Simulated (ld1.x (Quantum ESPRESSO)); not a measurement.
# Cm: generating and testing a PAW potential

Do these settings give a usable potential? It is generated, then checked for transferability, scattering, ghosts and hardness.

Program: ld1.x (Quantum ESPRESSO) 7.5. Reference atom: LDA (PZ), scalar-relativistic, spherical and spin-unpolarised. All values are calculated.

**1. Settings**

The settings as typed:

| Property | Result |
| --- | --- |
| element | curium (Cm, Z = 96) |
| type | PAW |
| frozen core | [Xe] 4f14 5d10 |
| valence charge | 18 |
| reference configuration | 5f7 6s2 6p6 6d2 7s1 7p0 |
| partial waves | 6s (bound): rcut 1.90, rcutus 2.25 bohr; 7s (bound): rcut 1.90, rcutus 2.25 bohr; 6p (bound): rcut 2.90, rcutus 3.40 bohr; 7p (bound, empty): rcut 2.90, rcutus 3.40 bohr; 6d (bound): rcut 2.85, rcutus 3.20 bohr; 6d channel at 1.85 Ry: rcut 2.85, rcutus 3.20 bohr; 5f (bound): rcut 0.75, rcutus 0.95 bohr; 5f channel at 2.75 Ry: rcut 0.75, rcutus 0.95 bohr |
| local potential | all-electron potential smoothed inside 1.95 bohr (lloc = -1) |
| core correction | not asked for |
| augmentation charge | BESSEL, radius 0.65 bohr |

The outer shells as boxes (Hund's rule for the drawing; the calculation is spin-unpolarised):

```
[Xe] core
4f [↑↓][↑↓][↑↓][↑↓][↑↓][↑↓][↑↓]
5d [↑↓][↑↓][↑↓][↑↓][↑↓]
5f [↑ ][↑ ][↑ ][↑ ][↑ ][↑ ][↑ ]
6s [↑↓]
6p [↑↓][↑↓][↑↓]
6d [↑ ][↑ ][  ][  ][  ]
7s [↑ ]
7p [  ][  ][  ]
```

The nodes and maxima of the atom's own shells, from an earlier all-electron run, set the scale for the radii.

All-electron outer shells of the reference configuration (LDA (PZ), scalar-relativistic, ld1.x):

| shell | level (eV) | outermost node (bohr) | outermost maximum (bohr) |
| --- | --- | --- | --- |
| 5p | -246.70 | 0.38 | 0.65 |
| 5d | -120.30 | 0.40 | 0.73 |
| 6s | -55.50 | 0.71 | 1.23 |
| 6p | -25.38 | 0.82 | 1.49 |
| 5f | -6.18 | 0.40 | 0.91 |
| 7s | -4.47 | 1.60 | 3.23 |
| 6d | -1.81 | 0.98 | 2.31 |
| 7p | -1.14 | 2.07 | 4.94 |

**2. The generation run**

Contents of Cm.in:

```
 &input
   title='Cm', zed=96., rel=1, dft='PZ', iswitch=3,
   config='[Rn] 5f7 6d2 7s1 7p0',
   nld=4, rlderiv=3.70, eminld=-6.0, emaxld=5.0, deld=0.02
 /
 &inputp
   pseudotype=3, lpaw=.true., tm=.true., lloc=-1, rcloc=1.95,
   nlcc=.false.,
   which_augfun='BESSEL', rmatch_augfun=0.65,
   file_pseudopw='Cm.UPF', file_wfcaegen='ae.wfc', file_wfcncgen='nc.wfc', file_beta='beta', file_chi='chi', file_wfcusgen='us.wfc'
 /
8
6S  1  0   2.00   0.00  1.90  2.25  0.0
7S  2  0   1.00   0.00  1.90  2.25  0.0
6P  2  1   6.00   0.00  2.90  3.40  0.0
7P  3  1   0.00   0.00  2.90  3.40  0.0
6D  3  2   2.00   0.00  2.85  3.20  0.0
6D  3  2   0.00   1.85  2.85  3.20  0.0
5F  4  3   7.00   0.00  0.75  0.95  0.0
5F  4  3   0.00   2.75  0.75  0.95  0.0
 &test
   configts(1)='5f7 6s2 6p6 6d2 7s1 7p0'
 /
```

Started as:

```console
ld1.x < Cm.in > Cm.out
```

What the program wrote to Cm.out (without the banner and most projector matrices):

```text
     Program LD1 v.7.5
     --------------------------- All-electron run ----------------------------

     Cm
     scalar relativistic calculation

     atomic number is 96.00
     dft =PZ   lsd =0 sic =0 latt =0  beta=0.20 tr2=1.0E-14
     Exchange-correlation= PZ
                           (   1   1   0   0   0   0   0)
     mesh =1295 r(mesh) = 100.54967 a.u. xmin = -7.00 dx = 0.01250
     1 Ry =  13.60569312 eV, c = 137.03599908

     n l     nl                  e(Ry)          e(Ha)          e(eV)
     1 0     1S 1( 2.00)     -9473.2823     -4736.6412   -128890.5721
     2 0     2S 1( 2.00)     -1800.9154      -900.4577    -24502.7021
     2 1     2P 1( 6.00)     -1471.4040      -735.7020    -20019.4708
     3 0     3S 1( 2.00)      -461.0497      -230.5249     -6272.9009
     3 1     3P 1( 6.00)      -370.6065      -185.3033     -5042.3584
     4 0     4S 1( 2.00)      -120.5017       -60.2509     -1639.5093
     4 1     4P 1( 6.00)       -91.0348       -45.5174     -1238.5915
     3 2     3D 1(10.00)      -297.6259      -148.8129     -4049.4067
     5 0     5S 1( 2.00)       -27.4701       -13.7351      -373.7504
     5 1     5P 1( 6.00)       -18.1324        -9.0662      -246.7033
     4 2     4D 1(10.00)       -63.3055       -31.6527      -861.3147
     6 0     6S 1( 2.00)        -4.0790        -2.0395       -55.4976
     5 2     5D 1(10.00)        -8.8416        -4.4208      -120.2954
     4 3     4F 1(14.00)       -34.5413       -17.2707      -469.9584
     6 1     6P 1( 6.00)        -1.8655        -0.9328       -25.3818
     5 3     5F 1( 7.00)        -0.4542        -0.2271        -6.1799
     6 2     6D 1( 2.00)        -0.1331        -0.0666        -1.8112
     7 0     7S 1( 1.00)        -0.3288        -0.1644        -4.4729
     7 1     7P 1( 0.00)        -0.0835        -0.0418        -1.1364

     final scf error:  6.4E-15 reached in  41 iterations

     Etot =  -62420.576271 Ry,  -31210.288135 Ha, -849275.205301 eV

     Ekin =   74967.856100 Ry,   37483.928050 Ha, 1019989.644192 eV
     Encl = -159466.080616 Ry,  -79733.040308 Ha,-2169646.556386 eV
     Eh   =   23067.521081 Ry,   11533.760541 Ha,  313849.612938 eV
     Exc  =    -989.872837 Ry,    -494.936418 Ha,  -13467.906045 eV

     normalization and overlap integrals

     s(1S/1S) =  1.000000  <r> =   0.0128  <r2> =    0.0002  r(max) =   0.0075
     s(2S/2S) =  1.000000  <r> =   0.0537  <r2> =    0.0034  r(max) =   0.0450
     s(2P/2P) =  1.000000  <r> =   0.0507  <r2> =    0.0032  r(max) =   0.0392
     s(3S/3S) =  1.000000  <r> =   0.1386  <r2> =    0.0220  r(max) =   0.1285
     s(3P/3P) =  1.000000  <r> =   0.1439  <r2> =    0.0241  r(max) =   0.1318
     s(4S/4S) =  1.000000  <r> =   0.2988  <r2> =    0.1007  r(max) =   0.2860
     s(4P/4P) =  1.000000  <r> =   0.3240  <r2> =    0.1191  r(max) =   0.3082
     s(3D/3D) =  1.000000  <r> =   0.1312  <r2> =    0.0201  r(max) =   0.1079
     s(5S/5S) =  1.000000  <r> =   0.6123  <r2> =    0.4191  r(max) =   0.5831
     s(5P/5P) =  1.000000  <r> =   0.6920  <r2> =    0.5375  r(max) =   0.6526
     s(4D/4D) =  1.000000  <r> =   0.3353  <r2> =    0.1292  r(max) =   0.3082
     s(6S/6S) =  1.000000  <r> =   1.3429  <r2> =    2.0158  r(max) =   1.2345
     s(5D/5D) =  1.000000  <r> =   0.8043  <r2> =    0.7344  r(max) =   0.7303
     s(4F/4F) =  1.000000  <r> =   0.3275  <r2> =    0.1250  r(max) =   0.2653
     s(6P/6P) =  1.000000  <r> =   1.6877  <r2> =    3.2156  r(max) =   1.4891
     s(5F/5F) =  1.000000  <r> =   1.2370  <r2> =    1.9040  r(max) =   0.9145
     s(6D/6D) =  1.000000  <r> =   3.3282  <r2> =   13.6934  r(max) =   2.3063
     s(7S/7S) =  1.000000  <r> =   3.8616  <r2> =   16.9436  r(max) =   3.2322
     s(7P/7P) =  1.000000  <r> =   6.0560  <r2> =   42.3592  r(max) =   4.9439

     ------------------------ End of All-electron run ------------------------

     --------------------- Generating PAW atomic setup --------------------

      Generating local potential from pseudized AE potential:
      Matching radius rcloc =   1.9500

      Local pseudo, rcloc= 1.936 Estimated cut-off energy=     6.73 Ry

      Computing core charge for PAW:

       r > 0.96 : true rho core
       r < 0.96 : rho core = a sin(br)/r    a=  35.28  b=   2.75

      Integrated core pseudo-charge :  16.46
      Wfc-us  6S rcutus= 2.249  Estimated cut-off energy=    11.17 Ry
      Wfc-us  7S rcutus= 2.249  Estimated cut-off energy=    22.47 Ry
      Wfc-us  6P rcutus= 3.441  Estimated cut-off energy=     7.58 Ry
      Wfc-us  7P rcutus= 3.441  Estimated cut-off energy=    14.15 Ry
      Wfc-us  6D rcutus= 3.192  Estimated cut-off energy=    11.18 Ry
      Wfc-us  6D rcutus= 3.192  Estimated cut-off energy=    21.34 Ry
      Wfc-us  5F rcutus= 0.961  Estimated cut-off energy=   165.38 Ry
      Wfc-us  5F rcutus= 0.961  Estimated cut-off energy=   172.65 Ry

     Required augmentation: BESSEL   radius:    0.650000
     Suggested rho cutoff for augmentation: 363.05 Ry

     Estimated PAW energy =-1150.739747 Ryd

     The PAW screened D coefficients
     8.76389     5.09439     0.00000     0.00000     0.00000     0.00000
     0.00000     0.00000
     5.09439     2.64341     0.00000     0.00000     0.00000     0.00000
     0.00000     0.00000
     0.00000     0.00000    -0.92282     1.19207     0.00000     0.00000
     0.00000     0.00000
     0.00000     0.00000     1.19207     1.71288     0.00000     0.00000
     0.00000     0.00000
     0.00000     0.00000     0.00000     0.00000     0.13825     0.52087
     0.00000     0.00000
     0.00000     0.00000     0.00000     0.00000     0.52087     0.44921
     0.00000     0.00000
     0.00000     0.00000     0.00000     0.00000     0.00000     0.00000
    -7.15330    -5.78943
     0.00000     0.00000     0.00000     0.00000     0.00000     0.00000
    -5.78943    -4.83570

     The PAW descreened D coefficients (US)
    -3.74669    -4.18890     0.00000     0.00000     0.00000     0.00000
     0.00000     0.00000
    -4.18890    -2.90192     0.00000     0.00000     0.00000     0.00000
     0.00000     0.00000
     0.00000     0.00000    18.10727    -6.15944     0.00000     0.00000
     0.00000     0.00000
     0.00000     0.00000    -6.15944   -11.45692     0.00000     0.00000
     0.00000     0.00000
     0.00000     0.00000     0.00000     0.00000     1.91857    -3.39725
     0.00000     0.00000
     0.00000     0.00000     0.00000     0.00000    -3.39725   -11.97166
     0.00000     0.00000
     0.00000     0.00000     0.00000     0.00000     0.00000     0.00000
    -4.14791    -3.58202
     0.00000     0.00000     0.00000     0.00000     0.00000     0.00000
    -3.58202    -2.81693

     ------------------- End of pseudopotential generation -------------------

     [... the all-electron block is printed once more ...]


     Computing logarithmic derivative in   3.68556
     Computing logarithmic derivative in   3.68556
     Computing the partial wave expansion
     R is outside the sphere for l=    0 j= 0.00
     R is outside the sphere for l=    0 j= 0.00
     R is outside the sphere for l=    1 j= 0.00
     R is outside the sphere for l=    1 j= 0.00
     R is outside the sphere for l=    2 j= 0.00
     R is outside the sphere for l=    2 j= 0.00
     R is outside the sphere for l=    3 j= 0.00
     R is outside the sphere for l=    3 j= 0.00

     ---------------------- Testing the pseudopotential ----------------------

     Cm
     scalar relativistic calculation

     atomic number is 96.00   valence charge is 18.00
     dft = SLA  PZ   NOGX NOGC   lsd =0 sic =0 latt =0  beta=0.20 tr2=1.0E-14
     mesh =1295 r(mesh) = 100.54967 xmin = -7.00 dx = 0.01250

     n l     nl             e AE (Ry)        e PS (Ry)    De AE-PS (Ry)
     4 3     5F   1( 7.00)       -0.45421       -0.45421       -0.00000
     1 0     6S   1( 2.00)       -4.07900       -4.07901        0.00001
     2 1     6P   1( 6.00)       -1.86553       -1.86551       -0.00002
     3 2     6D   1( 2.00)       -0.13312       -0.13312       -0.00001
     2 0     7S   1( 1.00)       -0.32876       -0.32876        0.00000
     3 1     7P   1( 0.00)       -0.08352       -0.08354        0.00001

     eps = 8.6E-15  iter = 11

     Etot =  -62420.576271 Ry,  -31210.288135 Ha, -849275.205301 eV
     Etotps = -1150.739754 Ry,    -575.369877 Ha,  -15656.611952 eV

     Ekin =     392.378781 Ry,     196.189391 Ha,    5338.585285 eV
     Encl =    -727.935275 Ry,    -363.967637 Ha,   -9904.063959 eV
     Ehrt =     174.689575 Ry,      87.344787 Ha,    2376.772747 eV
     Ecxc =    -989.872835 Ry,    -494.936418 Ha,  -13467.906025 eV

     ---------------------- End of pseudopotential test ----------------------
```

Run time: 2.2 s. Hardware: 1 thread, shared host. This counts the later configuration tests of the new file too.

Partial waves on a coarse radial grid (AE all-electron, PS pseudo):

| r (bohr) | 7s AE | 7s PS | 5f AE | 5f PS |
| --- | --- | --- | --- | --- |
| 0.170 | 0.0459 | 0.2336 | -0.4468 | 0.0146 |
| 0.340 | -0.0167 | 0.4321 | -0.2290 | 0.1733 |
| 0.510 | -0.1732 | 0.5675 | 0.4035 | 0.5319 |
| 0.680 | -0.0203 | 0.6247 | 0.8116 | 0.8538 |
| 0.850 | 0.1734 | 0.6031 | 0.9595 | 0.9656 |
| 1.020 | 0.2669 | 0.5153 | 0.9522 | 0.9522 |
| 1.190 | 0.2543 | 0.3825 | 0.8736 | 0.8736 |
| 1.360 | 0.1716 | 0.2286 | 0.7708 | 0.7708 |
| 1.530 | 0.0550 | 0.0740 | 0.6663 | 0.6663 |
| 1.700 | -0.0701 | -0.0675 | 0.5701 | 0.5701 |
| 1.870 | -0.1886 | -0.1900 | 0.4854 | 0.4854 |
| 2.040 | -0.2927 | -0.2934 | 0.4126 | 0.4126 |
| 2.210 | -0.3794 | -0.3794 | 0.3508 | 0.3508 |
| 2.380 | -0.4483 | -0.4483 | 0.2987 | 0.2987 |
| 2.550 | -0.5007 | -0.5007 | 0.2548 | 0.2548 |
| 2.720 | -0.5381 | -0.5381 | 0.2178 | 0.2178 |
| 2.890 | -0.5627 | -0.5627 | 0.1867 | 0.1867 |
| 3.060 | -0.5764 | -0.5764 | 0.1604 | 0.1604 |
| 3.230 | -0.5812 | -0.5812 | 0.1381 | 0.1381 |
| 3.400 | -0.5786 | -0.5786 | 0.1192 | 0.1192 |
| 3.570 | -0.5701 | -0.5701 | 0.1032 | 0.1032 |
| 3.740 | -0.5569 | -0.5569 | 0.0894 | 0.0894 |
| 3.910 | -0.5402 | -0.5402 | 0.0777 | 0.0777 |
| 4.080 | -0.5208 | -0.5208 | 0.0676 | 0.0676 |
| 4.250 | -0.4994 | -0.4994 | 0.0589 | 0.0589 |
| 4.420 | -0.4767 | -0.4767 | 0.0514 | 0.0514 |

**3. Testing the new file in other configurations**

Contents of Cm.test.in:

```
 &input
   title='Cm', zed=96., rel=1, dft='PZ', iswitch=2,
   config='[Rn] 5f7 6d2 7s1 7p0'
 /
 &test
   file_pseudo='Cm.UPF', nconf=10,
   configts(1)='5f7 6s2 6p6 6d2 7s1 7p0',
   configts(2)='5f7 6s2 6p6 6d1 7s2 7p0',
   configts(3)='5f7 6s2 6p6 6d1 7s1 7p0',
   configts(4)='5f7 6s2 6p6 6d1 7s0 7p0',
   configts(5)='5f7 6s2 6p6 6d1 7s0 7p2',
   configts(6)='5f8 6s2 6p6 6d0 7s1 7p0',
   configts(7)='5f7 6s2 6p6 6d0 7s2 7p0',
   configts(8)='5f7 6s2 6p6 6d1.5 7s1.5 7p0',
   configts(9)='5f7 6s2 6p6 6d2 7s1 7p0', lsdts(9)=1,
   configts(10)='5f7 6s2 6p6 6d1 7s2 7p0', lsdts(10)=1
 /
```

Started as:

```console
ld1.x < Cm.test.in > Cm.test.out
```

Cm.test.out, the pseudopotential blocks:

```text
     ---------------------- Testing the pseudopotential ----------------------

     Cm
     scalar relativistic calculation

     atomic number is 96.00   valence charge is 18.00
     dft =SLA  PZ   NOGX NOGC   lsd =0 sic =0 latt =0  beta=0.20 tr2=1.0E-14
     mesh =1295 r(mesh) = 100.54967 xmin = -7.00 dx = 0.01250

     n l     nl             e AE (Ry)        e PS (Ry)    De AE-PS (Ry)
     4 3     5F   1( 7.00)       -0.45421       -0.45421       -0.00000
     1 0     6S   1( 2.00)       -4.07900       -4.07901        0.00001
     2 1     6P   1( 6.00)       -1.86553       -1.86551       -0.00002
     3 2     6D   1( 2.00)       -0.13312       -0.13312       -0.00001
     2 0     7S   1( 1.00)       -0.32876       -0.32876        0.00000
     3 1     7P   1( 0.00)       -0.08352       -0.08354        0.00001

     eps = 8.5E-15  iter = 11

     Etot =  -62420.576271 Ry,  -31210.288135 Ha, -849275.205301 eV
     Etotps = -1150.739754 Ry,    -575.369877 Ha,  -15656.611952 eV

     Ekin =     392.378782 Ry,     196.189391 Ha,    5338.585292 eV
     Encl =    -727.935275 Ry,    -363.967638 Ha,   -9904.063966 eV
     Ehrt =     174.689575 Ry,      87.344787 Ha,    2376.772747 eV
     Ecxc =    -989.872835 Ry,    -494.936418 Ha,  -13467.906025 eV

     ---------------------- End of pseudopotential test ----------------------
```

9 tests gave no usable energy difference (5f7 6s2 6p6 6d1 7s2 7p0; 5f7 6s2 6p6 6d1 7s1 7p0; 5f7 6s2 6p6 6d1 7s0 7p0; 5f7 6s2 6p6 6d1 7s0 7p2; others); the test run stopped with "negative rho".

**4. Scattering by logarithmic derivatives**

Taken from the files of the generation run. The phase is arctan(r·u′/u) with u = r·R, unwrapped, with energies in Ry. A pole is an energy at which the radial function vanishes at the test radius. The pseudo phase is shifted by a multiple of π to meet the all-electron one at the reference energy. Levels narrower than the energy grid can be missing from the poles. Left out: p, d, where the overlap operator is not positive , so their phases aren't trusted. The last column is the largest difference on the grid between −1 and +1 Ry.

```tsv
channel	radius (bohr)	reference (Ry)	poles AE	poles PS	window around the reference with phases within 0.05 rad (Ry)	largest difference near zero (rad)
s	3.69	-0.33	-4.07, 0.69	-4.07, 0.69	the whole range	0.000
f	3.69	-0.45	-0.44, 2.40	-0.44, 2.40	the whole range	0.000
```

Phases (rad) along the scan:

| E (Ry) | f AE | f PS | s AE | s PS |
| --- | --- | --- | --- | --- |
| -6.00 | 1.464 | 1.464 | 1.454 | 1.454 |
| -5.48 | 1.459 | 1.459 | 1.447 | 1.447 |
| -4.96 | 1.454 | 1.454 | 1.440 | 1.440 |
| -4.44 | 1.448 | 1.448 | 1.430 | 1.430 |
| -3.92 | 1.440 | 1.440 | -1.716 | -1.716 |
| -3.40 | 1.432 | 1.432 | -1.733 | -1.733 |
| -2.88 | 1.421 | 1.421 | -1.751 | -1.751 |
| -2.36 | 1.408 | 1.408 | -1.778 | -1.778 |
| -1.84 | 1.390 | 1.390 | -1.820 | -1.820 |
| -1.32 | 1.364 | 1.364 | -1.903 | -1.903 |
| -0.80 | 1.317 | 1.317 | -2.157 | -2.157 |
| -0.28 | -1.816 | -1.816 | -3.820 | -3.820 |
| 0.24 | -1.966 | -1.966 | -4.571 | -4.571 |
| 0.76 | -2.405 | -2.405 | -4.727 | -4.727 |
| 1.28 | -4.072 | -4.071 | -4.819 | -4.819 |
| 1.80 | -4.556 | -4.556 | -4.923 | -4.923 |
| 2.32 | -4.698 | -4.698 | -5.159 | -5.160 |
| 2.84 | -4.789 | -4.789 | -6.468 | -6.481 |
| 3.36 | -4.898 | -4.898 | -7.506 | -7.511 |
| 3.88 | -5.194 | -5.194 | -7.696 | -7.700 |
| 4.40 | -7.050 | -7.048 | -7.774 | -7.779 |
| 4.92 | -7.628 | -7.628 | -7.819 | -7.828 |

**5. Plane-wave convergence, by spherical Bessel functions**

A separate test, outside the generator: the pseudo-atom's Hamiltonian at the reference potential is diagonalised in spherical Bessel functions j_l(qr) that vanish at 20 bohr, with q² up to the cutoff.

No cutoffs are read. The overlap operator is not positive in p, d (lowest eigenvalue -0.559), so the test is not defined there. The ghost test is not conclusive.

**6. Outcome**

```
                                                quantity                        value
                                                 cutoffs               not determined
                                            bound ghosts               not determined
                                     configuration tests  no usable energy difference
largest phase difference near zero energy, channels read                    0.000 rad
         lowest eigenvalue of the overlap (Bessel basis)                   -0.559 (p)
```

In words: The overlap operator is not positive definite in p, d, so a plane-wave run would break down once the basis is large enough. The test run broke off, so later configurations gave nothing; no test gave an energy difference. No cutoffs are read. Ghosts could not be judged. Near zero energy the phases of the channels with partial waves that could be evaluated agree within 0.001 rad. These are tests on the free atom; a crystal test is still owed.
